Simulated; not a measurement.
# ScCu: the cost of one run

Program: an electronic-structure code. Level of theory: DFT PBE, scalar-relativistic, plane waves, PAW. These are calculated values, not measurements.

**1. The system as given**

It takes space group P-6m2 (No. 187, hexagonal). Conventional cell: a = 3.318 Å, b = 3.318 Å, c = 7.017 Å, α = 90.00°, β = 90.00°, γ = 120.00°. Around Sc (site symmetry 3m) lie 3 Cu at 2.02 Å. Cu (site symmetry 3m) has 3 Sc at 2.02 Å and 1 Cu at 2.32 Å as nearest neighbours.

As a file:

```xyz
4
Lattice="3.3182 0.0000 0.0000 -1.6591 2.8737 0.0000 0.0000 0.0000 7.0175" Properties=species:S:1:pos:R:3 pbc="T T T"
Sc    0.0000    0.0000    1.7068
Sc    0.0000    0.0000    5.3107
Cu    0.0000    1.9158    2.3486
Cu    0.0000    1.9158    4.6689
```

The cell is invented: random cell by space group and Wyckoff sites (P-6m2, No. 187). The dimensions are guesses.

**2. A first look at the guess**

The input, input.yaml:

```yaml
crystal:
  lattice:
    - [3.31822988, 0.0, 0.0]
    - [-1.65911494, 2.87367138, 0.0]
    - [0.0, 0.0, 7.01748234]
  atoms:
    - { symbol: Sc, position: [0.0, 0.0, 0.24322503] }
    - { symbol: Sc, position: [0.0, 0.0, 0.75677497] }
    - { symbol: Cu, position: [0.33333333, 0.66666667, 0.33467594] }
    - { symbol: Cu, position: [0.33333333, 0.66666667, 0.66532406] }
basis:
  ecutwfc: 420
kpoints:
  mp_grid: { grid: [6, 6, 4] }
hamiltonian:
  xc: pbe
scf:
  occupations: { method: gaussian, width: 0.1 }
  lower_state_search: "off"
output:
  forces: true
  stress: true
  eigenvalues: true
```

Launch:

```
dft run input.yaml --threads 1 --pin off --max-ram 2560MiB --backend cpu --events-out ev --progress --plain --runs-dir out
```

What time and memory should one allow on 1 thread of AMD EPYC 7R43 (Zen 3), shared host?

About 3.6 s, with a peak of 0.39 GiB.
